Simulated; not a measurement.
# ZrZnF6: the cost of one run

Method: DFT PBE, scalar-relativistic, plane waves, PAW.

## Step 1: The structure to begin with

The structure is trigonal, space group R-3 (No. 148). Conventional cell: a = 4.985 Å, b = 4.985 Å, c = 13.645 Å, α = 90.00°, β = 90.00°, γ = 120.00°. Zn (site symmetry -3) is surrounded by 6 F at 2.02 Å. Rh (site symmetry -3) has 6 F at 1.92 Å as nearest neighbours. Around F (site symmetry 1) lie 1 Rh at 1.92 Å and 1 Zn at 2.02 Å.

Coordinates:

```xyz
8
Lattice="2.4924 1.4390 4.5484 -2.4924 1.4390 4.5484 0.0000 -2.8779 4.5484" Properties=species:S:1:pos:R:3 pbc="T T T"
Zn    0.0000    0.0000    6.8225
Rh    0.0000    0.0000    0.0000
F     0.7171   -1.4899    5.6685
F    -1.6489    0.1239    5.6685
F    -0.9318   -1.3660    7.9765
F     1.6489   -0.1239    7.9765
F    -0.7171    1.4899    7.9765
F     0.9318    1.3660    5.6685
```

The structure comes from the Materials Project (structure only).

## Step 2: Substitution of an element, cell strained: Rh → Zr, first probe

The change: Zr takes all sites of Rh, and lengths are scaled by 1.033 as a first guess of the size; strain xx, yy, zz, yz, xz, xy = -2.1, -2.1, +0.9, +0.0, +0.0, +0.0 %; atoms moved by 0.10 Å root mean square, at most 0.12 Å.

Contents of input.yaml:

```yaml
crystal:
  lattice:
    - [2.5184768071, 1.4540432625, 4.7369410014]
    - [-2.5184768071, 1.4540432625, 4.7369410014]
    - [0.0, -2.9080865251, 4.7369410014]
  atoms:
    - { symbol: Zn, position: [0.5, 0.5, 0.5] }
    - { symbol: Zr, position: [0.0, 0.0, 0.0] }
    - { symbol: F, position: [0.4117353388, 0.0951880035, 0.7397725249] }
    - { symbol: F, position: [0.0951880035, 0.7397725249, 0.4117353388] }
    - { symbol: F, position: [0.2602274751, 0.5882646612, 0.9048119965] }
    - { symbol: F, position: [0.9048119965, 0.2602274751, 0.5882646612] }
    - { symbol: F, position: [0.5882646612, 0.9048119965, 0.2602274751] }
    - { symbol: F, position: [0.7397725249, 0.4117353388, 0.0951880035] }
basis:
  ecutwfc: 420
kpoints:
  mp_grid: { grid: [6, 6, 6] }
hamiltonian:
  xc: pbe
scf:
  occupations: { method: gaussian, width: 0.1 }
output:
  forces: true
  stress: true
  eigenvalues: true
```

The run is started by

```bash
$ dft run input.yaml --threads 1 --pin off --max-ram 2560MiB --backend cpu --events-out ev --progress --plain --runs-dir out
```

Q: Estimate wall time and peak memory on 1 thread of Intel Xeon 6975P-C (Granite Rapids), shared host.

About 5.3 s, with a peak of 0.61 GiB.
